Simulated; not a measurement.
# Ta3N3O defect cell, Ta3NO3 defect cell, Ta3N3 defect cell: relaxing cell and atoms, part 2 of 3

The task, for Ta3N3O defect cell, Ta3NO3 defect cell, Ta3N3 defect cell: 3 runs in a chain (relaxing cell and atoms).

DFT PBEsol, scalar-relativistic, plane waves, PAW.

### 3 Relaxing cell and atoms: Ta3NO3 defect cell

File input.yaml:

```yaml
crystal:
  lattice:
    - [4.4, 0.0, 0.0]
    - [0.0, 4.4, 0.0]
    - [0.0, 0.0, 4.4]
  atoms:
    - { symbol: Ta, position: [0.0, 0.5, 0.5] }
    - { symbol: Ta, position: [0.5, 0.0, 0.5] }
    - { symbol: Ta, position: [0.5, 0.5, 0.0] }
    - { symbol: "N", position: [0.5, 0.5, 0.5] }
    - { symbol: O, position: [0.5, 0.0, 0.0] }
    - { symbol: O, position: [0.0, 0.5, 0.0] }
    - { symbol: O, position: [0.0, 0.0, 0.5] }
scf:
  occupations: { method: gaussian, width: 0.1 }
output:
  forces: true
  stress: false
  eigenvalues: true
hamiltonian:
  xc: pbesol
kpoints:
  mp_grid: { grid: [10, 10, 10] }
relax:
  f_tol: 0.01
  max_steps: 60
  cell: { stress_tol: 0.05 }
```

Command:

```bash
$ dft run input.yaml --threads 4 --pin off --max-ram 10240MiB --backend cpu --events-out ev --progress --plain --runs-dir out
```

Standard output:

```text
Warning: RAYON_NUM_THREADS=4 ignored (pool sized by the plan → 4); use --threads N
[... 8 set-up lines as earlier in the session ...]
Crystal: 7 atoms, lattice volume = 85.184 Å³
Basis set: ecut = 420 eV, 1743 PW (Γ), exchange–correlation on 60×60×60 points (8 copies of the dense FFT grid, shifted against one another)
Bands: 38, of which v1, the nominal top of the filled ones, is band 31 counted from 1 (30 counted from 0)
[... 2 set-up lines as earlier in the session ...]
k-points: 56 of 1000
[... 13 set-up lines as earlier in the session ...]
SCF iter   1: F=—  HF=-31484.741231 eV  |F-HF|=—  |Δ(HF+E_count)|=         —  Δρ=1.86e-2  dr2=2.82e-1  ethr=1.77e-3  ⟨swp⟩=5.8  Hψ=8715  notcnv=0
preconditioner: auto → LDOS  [metal: Δε(μ)=0.022 eV  Ē_g=10.041 eV  σ=0.100 eV  W_gap=0.12  n_scr=26 (ndim 8)  ℏωp=24.8 eV  f_vac=0.027  D(μ)=3.35/eV (n_scr^D=26)  β→1.0]
SCF iter   2: F=—  HF=-31484.705698 eV  |F-HF|=—  |Δ(HF+E_count)|=   3.55e-2  Δρ=1.31e-2  dr2=1.16e-1  ethr=4.55e-4  ⟨swp⟩=2.4  Hψ=4002  notcnv=0  defer=62
SCF iter   3: F=—  HF=-31484.677561 eV  |F-HF|=—  |Δ(HF+E_count)|=   2.81e-2  Δρ=2.09e-3  dr2=3.47e-3  ethr=1.87e-4  ⟨swp⟩=2.1  Hψ=3268  notcnv=0  defer=62
SCF iter   4: F=—  HF=-31484.676876 eV  |F-HF|=—  |Δ(HF+E_count)|=   6.85e-4  Δρ=5.27e-4  dr2=2.01e-4  ethr=5.60e-6  ⟨swp⟩=2.0  Hψ=3051  notcnv=0  defer=62
SCF iter   5: F=—  HF=-31484.676848 eV  |F-HF|=—  |Δ(HF+E_count)|=   2.82e-5  Δρ=8.00e-5  dr2=2.72e-6  ethr=3.24e-7  ⟨swp⟩=2.0  Hψ=3024  notcnv=0  defer=62
SCF iter   6: F=—  HF=-31484.677468 eV  |F-HF|=—  |Δ(HF+E_count)|=   6.21e-4  Δρ=1.93e-5  dr2=1.83e-7  ethr=4.39e-9  ⟨swp⟩=2.2  Hψ=3887  notcnv=0  defer=57
SCF iter   7: F=-31484.677468 eV  HF=-31484.677468 eV  |F-HF|=1.88e-9  |Δ(HF+E_count)|=   5.07e-8  Δρ=2.02e-6  dr2=1.89e-9  ethr=1.61e-10  ⟨swp⟩=10.4  Hψ=9084  notcnv=0
SCF 1 converged in 7 iterations: F = -31484.677468 eV  dr2 = 1.89e-9
relax step   1: F+E_penalty+E_count = -31484.67746848 eV  Δ(F+E_penalty+E_count) = +0.000e0 eV  max|allowed force component| = 1.124e-28 eV/Å  Δτ_max = 0.0000 Å  P = -22.864 GPa  Ω = 85.184 Å³  (7 SCF iters, dr2 threshold 1.00e-7 eV, accepted)
Crystal: 7 atoms, lattice volume = 74.682 Å³
Basis set: ecut = 420 eV, 1419 PW (Γ), exchange–correlation on 60×60×60 points (8 copies of the dense FFT grid, shifted against one another)
[... 2 set-up lines as earlier in the session ...]
iter 1 solved again at ethr=8.48e-4 eV; its pass at ethr=3.10e-3 eV (dr2=5.26e-1 eV) is discarded
SCF iter   1: F=—  HF=-31485.330614 eV  |F-HF|=—  |Δ(HF+E_count)|=         —  Δρ=2.02e-2  dr2=5.31e-1  ethr=8.48e-4  ⟨swp⟩=1.1  Hψ=12583  notcnv=0
preconditioner: auto → LDOS  [metal: Δε(μ)=0.076 eV  Ē_g=11.202 eV  σ=0.100 eV  W_gap=0.39  n_scr=26 (ndim 8)  ℏωp=26.5 eV  f_vac=0.017  D(μ)=1.70/eV (n_scr^D=6)  β→1.0]
SCF iter   2: F=—  HF=-31485.502154 eV  |F-HF|=—  |Δ(HF+E_count)|=   1.72e-1  Δρ=3.96e-2  dr2=1.37e0  ethr=8.48e-4  ⟨swp⟩=4.4  Hψ=5037  notcnv=0  defer=4  recentre
SCF iter   3: F=—  HF=-31485.181656 eV  |F-HF|=—  |Δ(HF+E_count)|=   3.20e-1  Δρ=5.60e-3  dr2=4.21e-2  ethr=8.48e-4  ⟨swp⟩=3.2  Hψ=4121  notcnv=0  defer=60
SCF iter   4: F=—  HF=-31485.170761 eV  |F-HF|=—  |Δ(HF+E_count)|=   1.09e-2  Δρ=1.08e-3  dr2=5.99e-4  ethr=6.80e-5  ⟨swp⟩=2.0  Hψ=3068  notcnv=0  defer=58
SCF iter   5: F=—  HF=-31485.171306 eV  |F-HF|=—  |Δ(HF+E_count)|=   5.46e-4  Δρ=2.72e-4  dr2=3.08e-5  ethr=9.66e-7  ⟨swp⟩=2.0  Hψ=3175  notcnv=0  defer=57
SCF iter   6: F=—  HF=-31485.171321 eV  |F-HF|=—  |Δ(HF+E_count)|=   1.51e-5  Δρ=4.02e-5  dr2=7.48e-7  ethr=4.96e-8  ⟨swp⟩=2.5  Hψ=3557  notcnv=0  defer=57
SCF iter   7: F=-31485.171322 eV  HF=-31485.171322 eV  |F-HF|=7.38e-9  |Δ(HF+E_count)|=   1.46e-7  Δρ=7.85e-6  dr2=3.31e-8  ethr=1.13e-9  ⟨swp⟩=11.6  Hψ=10061  notcnv=0
SCF 2 converged in 7 iterations: F = -31485.171322 eV  dr2 = 3.31e-8
relax step   2: F+E_penalty+E_count = -31485.17132156 eV  Δ(F+E_penalty+E_count) = -4.939e-1 eV  max|allowed force component| = 9.917e-30 eV/Å  Δτ_max = 0.0000 Å  P = +13.444 GPa  Ω = 74.682 Å³  energy of the carried Pulay correction = +4.334e-2 eV  (7 SCF iters, dr2 threshold 7.00e-7 eV, accepted)
Crystal: 7 atoms, lattice volume = 78.254 Å³
Basis set: ecut = 420 eV, 1551 PW (Γ), exchange–correlation on 60×60×60 points (8 copies of the dense FFT grid, shifted against one another)
iter 1 solved again at ethr=1.49e-4 eV; its pass at ethr=3.10e-3 eV (dr2=9.26e-2 eV) is discarded
SCF iter   1: F=—  HF=-31485.302255 eV  |F-HF|=—  |Δ(HF+E_count)|=         —  Δρ=8.28e-3  dr2=9.39e-2  ethr=1.49e-4  ⟨swp⟩=1.1  Hψ=11772  notcnv=0
preconditioner: auto → LDOS  [metal: Δε(μ)=0.015 eV  Ē_g=10.881 eV  σ=0.100 eV  W_gap=0.08  n_scr=26 (ndim 8)  ℏωp=25.9 eV  f_vac=0.027  D(μ)=3.37/eV (n_scr^D=26)  β→1.0]
SCF iter   2: F=—  HF=-31485.285842 eV  |F-HF|=—  |Δ(HF+E_count)|=   1.64e-2  Δρ=7.62e-3  dr2=3.91e-2  ethr=1.49e-4  ⟨swp⟩=2.1  Hψ=3398  notcnv=0
SCF iter   3: F=—  HF=-31485.276912 eV  |F-HF|=—  |Δ(HF+E_count)|=   8.93e-3  Δρ=1.41e-3  dr2=1.42e-3  ethr=6.30e-5  ⟨swp⟩=2.0  Hψ=3570  notcnv=0  defer=3
SCF iter   4: F=—  HF=-31485.276679 eV  |F-HF|=—  |Δ(HF+E_count)|=   2.33e-4  Δρ=2.45e-4  dr2=5.85e-5  ethr=2.29e-6  ⟨swp⟩=2.0  Hψ=2892  notcnv=0  defer=3
SCF iter   5: F=—  HF=-31485.277305 eV  |F-HF|=—  |Δ(HF+E_count)|=   6.25e-4  Δρ=5.40e-5  dr2=1.66e-6  ethr=9.43e-8  ⟨swp⟩=2.2  Hψ=3300  notcnv=0  defer=3
SCF iter   6: F=-31485.277305 eV  HF=-31485.277305 eV  |F-HF|=1.08e-7  |Δ(HF+E_count)|=   7.22e-7  Δρ=1.73e-5  dr2=1.54e-7  ethr=1.13e-9  ⟨swp⟩=9.8  Hψ=10350  notcnv=0
SCF 3 converged in 6 iterations: F = -31485.277305 eV  dr2 = 1.54e-7
relax step   3: F+E_penalty+E_count = -31485.27730527 eV  Δ(F+E_penalty+E_count) = -1.060e-1 eV  max|allowed force component| = 1.052e-29 eV/Å  Δτ_max = 0.0000 Å  P = -1.926 GPa  Ω = 78.254 Å³  energy of the carried Pulay correction = +2.797e-2 eV  (6 SCF iters, dr2 threshold 7.00e-7 eV, accepted)
Crystal: 7 atoms, lattice volume = 77.788 Å³
Basis set: ecut = 420 eV, 1503 PW (Γ), exchange–correlation on 60×60×60 points (8 copies of the dense FFT grid, shifted against one another)
iter 1 solved again at ethr=2.44e-6 eV; its pass at ethr=3.10e-3 eV (dr2=1.51e-3 eV) is discarded
SCF iter   1: F=—  HF=-31485.282035 eV  |F-HF|=—  |Δ(HF+E_count)|=         —  Δρ=9.94e-4  dr2=1.37e-3  ethr=2.44e-6  ⟨swp⟩=2.0  Hψ=10465  notcnv=0
preconditioner: auto → LDOS  [metal: Δε(μ)=0.028 eV  Ē_g=10.909 eV  σ=0.100 eV  W_gap=0.16  n_scr=26 (ndim 8)  ℏωp=26.0 eV  f_vac=0.026  D(μ)=2.89/eV (n_scr^D=26)  β→1.0]
SCF iter   2: F=—  HF=-31485.281813 eV  |F-HF|=—  |Δ(HF+E_count)|=   2.22e-4  Δρ=9.90e-4  dr2=6.99e-4  ethr=2.21e-6  ⟨swp⟩=2.0  Hψ=3017  notcnv=0
SCF iter   3: F=—  HF=-31485.282281 eV  |F-HF|=—  |Δ(HF+E_count)|=   4.67e-4  Δρ=1.67e-4  dr2=2.13e-5  ethr=1.13e-6  ⟨swp⟩=2.0  Hψ=2950  notcnv=0
SCF iter   4: F=—  HF=-31485.282277 eV  |F-HF|=—  |Δ(HF+E_count)|=   3.51e-6  Δρ=2.78e-5  dr2=7.12e-7  ethr=3.43e-8  ⟨swp⟩=2.0  Hψ=3052  notcnv=0
SCF iter   5: F=-31485.282277 eV  HF=-31485.282277 eV  |F-HF|=4.81e-9  |Δ(HF+E_count)|=   8.14e-8  Δρ=5.97e-6  dr2=1.60e-8  ethr=1.13e-9  ⟨swp⟩=7.2  Hψ=9153  notcnv=0
SCF 4 converged in 5 iterations: F = -31485.282277 eV  dr2 = 1.60e-8
relax step   4: F+E_penalty+E_count = -31485.28227733 eV  Δ(F+E_penalty+E_count) = -4.972e-3 eV  max|allowed force component| = 4.245e-30 eV/Å  Δτ_max = 0.0000 Å  P = -0.129 GPa  Ω = 77.788 Å³  energy of the carried Pulay correction = +2.994e-2 eV  (5 SCF iters, dr2 threshold 7.00e-7 eV, accepted)
Crystal: 7 atoms, lattice volume = 77.755 Å³
iter 1 solved again at ethr=1.23e-8 eV; its pass at ethr=3.10e-3 eV (dr2=7.65e-6 eV) is discarded
SCF iter   1: F=—  HF=-31485.281808 eV  |F-HF|=—  |Δ(HF+E_count)|=         —  Δρ=6.83e-5  dr2=6.96e-6  ethr=1.23e-8  ⟨swp⟩=2.0  Hψ=10448  notcnv=0
preconditioner: auto → LDOS  [metal: Δε(μ)=0.019 eV  Ē_g=10.914 eV  σ=0.100 eV  W_gap=0.11  n_scr=26 (ndim 8)  ℏωp=26.0 eV  f_vac=0.026  D(μ)=2.95/eV (n_scr^D=26)  β→1.0]
SCF iter   2: F=—  HF=-31485.282432 eV  |F-HF|=—  |Δ(HF+E_count)|=   6.23e-4  Δρ=6.22e-5  dr2=2.55e-6  ethr=1.12e-8  ⟨swp⟩=2.0  Hψ=3676  notcnv=0
SCF iter   3: F=—  HF=-31485.282431 eV  |F-HF|=—  |Δ(HF+E_count)|=   5.26e-7  Δρ=1.47e-5  dr2=1.41e-7  ethr=4.11e-9  ⟨swp⟩=2.0  Hψ=2952  notcnv=0
SCF iter   4: F=-31485.282431 eV  HF=-31485.282431 eV  |F-HF|=1.61e-9  |Δ(HF+E_count)|=   1.73e-8  Δρ=1.97e-6  dr2=3.86e-9  ethr=6.69e-11  ⟨swp⟩=5.0  Hψ=7365  notcnv=0
SCF 5 converged in 4 iterations: F = -31485.282431 eV  dr2 = 3.86e-9
relax step   5: F+E_penalty+E_count = -31485.28243102 eV  Δ(F+E_penalty+E_count) = -1.537e-4 eV  max|allowed force component| = 1.608e-29 eV/Å  Δτ_max = 0.0000 Å  P = +0.001 GPa  Ω = 77.755 Å³  energy of the carried Pulay correction = +3.008e-2 eV  (4 SCF iters, dr2 threshold 4.15e-8 eV, accepted)
Initial wavefunctions: pseudopotential atomic-orbital guess (no wavefunctions were taken with the density)
iter 1 solved again at ethr=1.05e-7 eV; its pass at ethr=3.10e-3 eV (dr2=6.51e-5 eV) is discarded
SCF iter   1: F=—  HF=-31485.263516 eV  |F-HF|=—  |Δ(HF+E_count)|=         —  Δρ=5.81e-4  dr2=3.79e-5  ethr=1.05e-7  ⟨swp⟩=4.1  Hψ=15239  notcnv=0
preconditioner: auto → LDOS  [metal: Δε(μ)=0.019 eV  Ē_g=10.914 eV  σ=0.100 eV  W_gap=0.10  n_scr=26 (ndim 8)  ℏωp=26.0 eV  f_vac=0.026  D(μ)=2.96/eV (n_scr^D=26)  β→1.0]
SCF iter   2: F=—  HF=-31485.264160 eV  |F-HF|=—  |Δ(HF+E_count)|=   6.44e-4  Δρ=2.21e-4  dr2=2.47e-5  ethr=6.11e-8  ⟨swp⟩=2.0  Hψ=3171  notcnv=0
SCF iter   3: F=—  HF=-31485.264155 eV  |F-HF|=—  |Δ(HF+E_count)|=   5.64e-6  Δρ=3.53e-5  dr2=5.28e-7  ethr=3.99e-8  ⟨swp⟩=2.0  Hψ=3146  notcnv=0
SCF iter   4: F=—  HF=-31485.264155 eV  |F-HF|=—  |Δ(HF+E_count)|=   1.19e-7  Δρ=1.04e-5  dr2=6.49e-8  ethr=8.51e-10  ⟨swp⟩=2.0  Hψ=2981  notcnv=0
SCF iter   5: F=—  HF=-31485.264155 eV  |F-HF|=—  |Δ(HF+E_count)|=   1.46e-8  Δρ=1.39e-6  dr2=7.67e-10  ethr=1.05e-10  ⟨swp⟩=2.0  Hψ=2944  notcnv=0
SCF iter   6: F=-31485.264155 eV  HF=-31485.264155 eV  |F-HF|=2.91e-11  |Δ(HF+E_count)|=  2.69e-10  Δρ=2.69e-7  dr2=5.58e-11  ethr=1.00e-12  ⟨swp⟩=6.9  Hψ=9172  notcnv=0
SCF 6 converged in 6 iterations: F = -31485.264155 eV  dr2 = 5.58e-11
relax step   6: F+E_penalty+E_count = -31485.26415465 eV  Δ(F+E_penalty+E_count) = +1.828e-2 eV  max|allowed force component| = 5.259e-30 eV/Å  Δτ_max = 0.0000 Å  P = -0.470 GPa  Ω = 77.755 Å³  stress off target by 4.70e-1 GPa  SCF on the basis re-selected at this cell (its energy is not comparable with the rows above)  (6 SCF iters)
basis re-selected at this cell: Δ(F+E_penalty+E_count) = +1.828e-2 eV, ΔP = -0.471 GPa vs the last step (what re-selecting the basis moved, of the pressure what is left beyond the Pulay correction that the steps carried, after the strain that the cell walked since its last selection, with what the two solves' SCF thresholds leave and, on support functions, any second-order correction that the steps lacked; it is no measure of the basis error at this ecutwfc). This SCF's stress stands 4.70e-1 GPa from its target on what of the cell is left free (relax.cell.stress_tol is 5.00e-2 GPa) and its largest allowed force component is 5.26e-30 eV/Å (relax.f_tol is 1.00e-2 eV/Å): not within both, so this SCF does not close the relaxation
Crystal: 7 atoms, lattice volume = 77.635 Å³
iter 1 solved again at ethr=1.63e-7 eV; its pass at ethr=3.10e-3 eV (dr2=1.01e-4 eV) is discarded
SCF iter   1: F=—  HF=-31485.264245 eV  |F-HF|=—  |Δ(HF+E_count)|=         —  Δρ=2.57e-4  dr2=9.15e-5  ethr=1.63e-7  ⟨swp⟩=2.0  Hψ=10446  notcnv=0
preconditioner: auto → LDOS  [metal: Δε(μ)=0.020 eV  Ē_g=10.927 eV  σ=0.100 eV  W_gap=0.11  n_scr=26 (ndim 8)  ℏωp=26.0 eV  f_vac=0.026  D(μ)=2.94/eV (n_scr^D=26)  β→1.0]
SCF iter   2: F=—  HF=-31485.264835 eV  |F-HF|=—  |Δ(HF+E_count)|=   5.90e-4  Δρ=2.47e-4  dr2=4.20e-5  ethr=1.48e-7  ⟨swp⟩=2.0  Hψ=3020  notcnv=0
SCF iter   3: F=—  HF=-31485.264826 eV  |F-HF|=—  |Δ(HF+E_count)|=   9.48e-6  Δρ=4.37e-5  dr2=1.40e-6  ethr=6.78e-8  ⟨swp⟩=2.0  Hψ=2950  notcnv=0
SCF iter   4: F=-31485.264825 eV  HF=-31485.264825 eV  |F-HF|=1.96e-8  |Δ(HF+E_count)|=   2.24e-7  Δρ=7.20e-6  dr2=4.73e-8  ethr=8.91e-10  ⟨swp⟩=6.1  Hψ=8358  notcnv=0
SCF 7 converged in 4 iterations: F = -31485.264825 eV  dr2 = 4.73e-8
relax step   7: F+E_penalty+E_count = -31485.26482535 eV  Δ(F+E_penalty+E_count) = -6.707e-4 eV  max|allowed force component| = 1.042e-29 eV/Å  Δτ_max = 0.0000 Å  P = +0.003 GPa  Ω = 77.635 Å³  energy of the carried Pulay correction = +4.961e-4 eV  (4 SCF iters, dr2 threshold 5.53e-7 eV, accepted)
iter 1 solved again at ethr=2.81e-8 eV; its pass at ethr=3.10e-3 eV (dr2=1.74e-5 eV) is discarded
SCF iter   1: F=—  HF=-31485.263786 eV  |F-HF|=—  |Δ(HF+E_count)|=         —  Δρ=2.08e-5  dr2=1.73e-7  ethr=2.81e-8  ⟨swp⟩=4.5  Hψ=16108  notcnv=0
preconditioner: auto → LDOS  [metal: Δε(μ)=0.018 eV  Ē_g=10.927 eV  σ=0.100 eV  W_gap=0.10  n_scr=26 (ndim 8)  ℏωp=26.0 eV  f_vac=0.026  D(μ)=2.95/eV (n_scr^D=26)  β→1.0]
SCF iter   2: F=—  HF=-31485.264394 eV  |F-HF|=—  |Δ(HF+E_count)|=   6.08e-4  Δρ=1.81e-5  dr2=1.64e-7  ethr=2.79e-10  ⟨swp⟩=3.0  Hψ=4544  notcnv=0
SCF iter   3: F=—  HF=-31485.264394 eV  |F-HF|=—  |Δ(HF+E_count)|=   2.19e-8  Δρ=5.86e-6  dr2=8.13e-9  ethr=2.65e-10  ⟨swp⟩=2.0  Hψ=2932  notcnv=0
SCF iter   4: F=—  HF=-31485.264394 eV  |F-HF|=—  |Δ(HF+E_count)|=   3.86e-9  Δρ=1.46e-6  dr2=1.33e-9  ethr=1.31e-11  ⟨swp⟩=2.0  Hψ=3082  notcnv=0
SCF iter   5: F=—  HF=-31485.264394 eV  |F-HF|=—  |Δ(HF+E_count)|=  1.67e-10  Δρ=4.35e-7  dr2=8.77e-11  ethr=2.14e-12  ⟨swp⟩=2.0  Hψ=2968  notcnv=0
SCF iter   6: F=-31485.264394 eV  HF=-31485.264394 eV  |F-HF|=7.28e-12  |Δ(HF+E_count)|=  1.46e-11  Δρ=1.65e-7  dr2=1.17e-11  ethr=1.00e-12  ⟨swp⟩=6.4  Hψ=7732  notcnv=0
SCF 8 converged in 6 iterations: F = -31485.264394 eV  dr2 = 1.17e-11
relax step   8: F+E_penalty+E_count = -31485.26439369 eV  Δ(F+E_penalty+E_count) = +4.317e-4 eV  max|allowed force component| = 6.912e-30 eV/Å  Δτ_max = 0.0000 Å  P = -0.004 GPa  Ω = 77.635 Å³  stress off target by 3.54e-3 GPa  SCF on the basis re-selected at this cell (its energy is not comparable with the rows above)  (6 SCF iters)
basis re-selected at this cell: Δ(F+E_penalty+E_count) = +4.317e-4 eV, ΔP = -0.007 GPa vs the last step (what re-selecting the basis moved, of the pressure what is left beyond the Pulay correction that the steps carried, after the strain that the cell walked since its last selection, with what the two solves' SCF thresholds leave and, on support functions, any second-order correction that the steps lacked; it is no measure of the basis error at this ecutwfc). This SCF's stress stands 3.54e-3 GPa from its target on what of the cell is left free (relax.cell.stress_tol is 5.00e-2 GPa) and its largest allowed force component is 6.91e-30 eV/Å (relax.f_tol is 1.00e-2 eV/Å): within both
SCF converged after 6 iterations
Free energy (F): -31485.264394 eV
Harris-Foulkes:  -31485.264394 eV  (|F-HF|=7.28e-12)
Internal energy: -31485.249620 eV  (E = F + TS)
E sigma→0 (E₀):  -31485.257007 eV
Entropy (-TS):   -0.014774 eV (-2.111 meV/atom)
Fermi energy:    18.385567 eV
--- Per-component energies (eV) ---
  E_band       = -286.637301
  E_kinetic    = 1766.594586
  E_local      = -2881.244470  (includes V_loc(G=0)·N_el)
  E_nonlocal   = 243.430882
  E_hartree    = 1015.489208
  E_xc         = -931.852676
  E_vxc        = -971.787645  (∫ρ·V_xc dr)
  E_paw        = -25399.423593  (= ΣΔE_a)
  E_vpaw       = -474.617198  (= ΣTr[D̂ρ^β])
  E_aug_tail   = 0.008133  (compensation charges beyond the density's cutoff)
  E_ewald      = -5299.026591
  E_core_change = 0.774902  (= ΣΔE_core)
  E_smearing   = -0.014774  (= −TS)
  E_closure    = 0.000000  (closes the sum)
  Σ components = -31485.264394   (vs F -31485.264394, Δ=0.00e0)
--- Forces (eV/Å), atoms counted from 1 ---
  atom   1  Ta    -0.00000000    -0.00000000     0.00000000
  atom   2  Ta    -0.00000000    -0.00000000    -0.00000000
  atom   3  Ta     0.00000000    -0.00000000     0.00000000
  atom   4  N     -0.00000000     0.00000000    -0.00000000
  atom   5  O      0.00000000    -0.00000000     0.00000000
  atom   6  O      0.00000000    -0.00000000     0.00000000
  atom   7  O      0.00000000     0.00000000    -0.00000000
  max |Σ_I F_I| component: 8.81e-30 eV/Å
--- Stress (GPa, compression-positive) ---
       -0.003536      -0.000000      -0.000000
       -0.000000      -0.003536      -0.000000
       -0.000000      -0.000000      -0.003536
  P = ⅓ Tr σ = -0.0035 GPa (-0.035 kbar)
--- Band table (eV; the first three rows and the last of 56) ---
  k-point 0: bands = ["-51.3153", "-51.2298", "-51.2298", "-18.2843", "-18.2843", "-18.2843", "-17.8835", "-17.8835", "-17.8835", "-17.5813", "-17.5813", "-17.5813", "-3.8216", "-3.1942", "-3.1942", "-0.3694", "10.8962", "10.8962", "10.8962", "12.1044", "12.1044", "12.1044", "12.9541", "12.9541", "12.9541", "13.4101", "13.4101", "13.4101", "13.4891", "13.4891", "13.4891", "18.1944", "18.1944", "18.1944", "18.9428", "19.0335", "19.0335", "20.7541"]
  k-point 1: bands = ["-51.3134", "-51.2316", "-51.2298", "-18.2747", "-18.2747", "-18.2729", "-17.8890", "-17.8864", "-17.8864", "-17.6039", "-17.5886", "-17.5886", "-3.7707", "-3.1853", "-3.1393", "-0.2996", "10.7228", "10.8835", "10.8835", "11.8122", "11.9983", "11.9983", "12.7712", "12.7712", "12.8442", "12.9086", "13.1353", "13.1353", "13.5234", "14.1175", "14.1175", "18.1008", "18.3416", "18.3416", "19.0508", "19.0668", "19.6103", "20.8334"]
  k-point 2: bands = ["-51.3081", "-51.2369", "-51.2297", "-18.2479", "-18.2479", "-18.2390", "-17.9033", "-17.8955", "-17.8955", "-17.6673", "-17.6080", "-17.6080", "-3.6425", "-3.1535", "-2.9920", "-0.1089", "10.2534", "10.8445", "10.8445", "11.1188", "11.7505", "11.7505", "11.8572", "12.5664", "12.5664", "12.6272", "12.9442", "12.9442", "13.6185", "14.9979", "14.9979", "17.8569", "18.7197", "18.7197", "19.1615", "19.2857", "20.7953", "20.8841"]
  k-point 55: bands = ["-51.2579", "-51.2579", "-51.2579", "-18.6139", "-18.3555", "-18.3555", "-18.3555", "-17.6116", "-17.6116", "-17.6116", "-17.5378", "-17.5378", "-2.1304", "-2.1304", "-2.1304", "2.2818", "7.6137", "7.6137", "7.6137", "8.7722", "9.2681", "9.2681", "9.2681", "10.0359", "10.0359", "10.0359", "13.0462", "13.0462", "19.9073", "20.1327", "20.1327", "20.1327", "20.1495", "20.1495", "20.1495", "20.6255", "20.6255", "22.8325"]
--- Relaxed structure (6 steps of the walk, 6 accepted, 2 SCFs on fresh bases) ---
  F+E_penalty+E_count = -31485.26439369 eV   max|allowed force component| = 6.912e-30 eV/Å   (the final SCF, on the basis selected at the relaxed cell)
  cell:  # Å, volume = 77.6350 Å³
    - [4.265982964644643, -2.064356159140068e-33, 1.8075654998884365e-33]
    - [-2.064356159140068e-33, 4.265982964644643, 2.5679065925163143e-34]
    - [7.804028628819113e-34, 2.5679065925163143e-34, 4.265982964644643]
  atoms:
    - { symbol: Ta, position: [6.303043454358217e-33, 0.5, 0.5] }
    - { symbol: Ta, position: [0.5, 2.667954901315355e-34, 0.5] }
    - { symbol: Ta, position: [0.5, 0.5, 1.6674718133223386e-34] }
    - { symbol: N, position: [0.5, 0.5, 0.5] }
    - { symbol: O, position: [0.5, -1.3673268869242933e-33, -6.669887253289343e-35] }
    - { symbol: O, position: [-2.3344605386513137e-33, 0.5, -6.669887253289347e-35] }
    - { symbol: O, position: [-1.1672302693257182e-33, 1.200579705592042e-33, 0.5] }
```

Wall time 41 s (4 threads of Arm Neoverse N1, shared host); peak memory 0.49 GiB.

Relaxation path:

```
step  E - E(step 1) (eV/cell)  largest force component (eV/Å)  pressure (GPa)  volume (Å³)
   1                   0.0000                          0.0000          -22.86        85.18
   2                  -0.4939                          0.0000           13.44        74.68
   3                  -0.5998                          0.0000           -1.93        78.25
   4                  -0.6048                          0.0000           -0.13        77.79
   5                  -0.6050                          0.0000            0.00        77.75
   6                  -0.5867                          0.0000           -0.47        77.75
   7                  -0.5874                          0.0000            0.00        77.63
   8                  -0.5869                          0.0000            0.00        77.63
```

Step 1 is the start. Steps 6, 8 each repeat the geometry before them on a plane-wave basis chosen anew, so the energy can jump there without any move.

|  | before | after | change |
| --- | --- | --- | --- |
| a (Å) | 4.400 | 4.266 | -3.0 % |
| b (Å) | 4.400 | 4.266 | -3.0 % |
| c (Å) | 4.400 | 4.266 | -3.0 % |
| volume (Å³/atom) | 12.17 | 11.09 | -8.9 % |
| shortest distance (Å) | 2.200 | 2.133 | -3.0 % |
| space group (0.01 Å) | Pm-3m | Pm-3m | same |

Forces and stress were held to the start's 48 operations: a distortion of lower symmetry was not tested.

(Continued in part 3 of 3.)
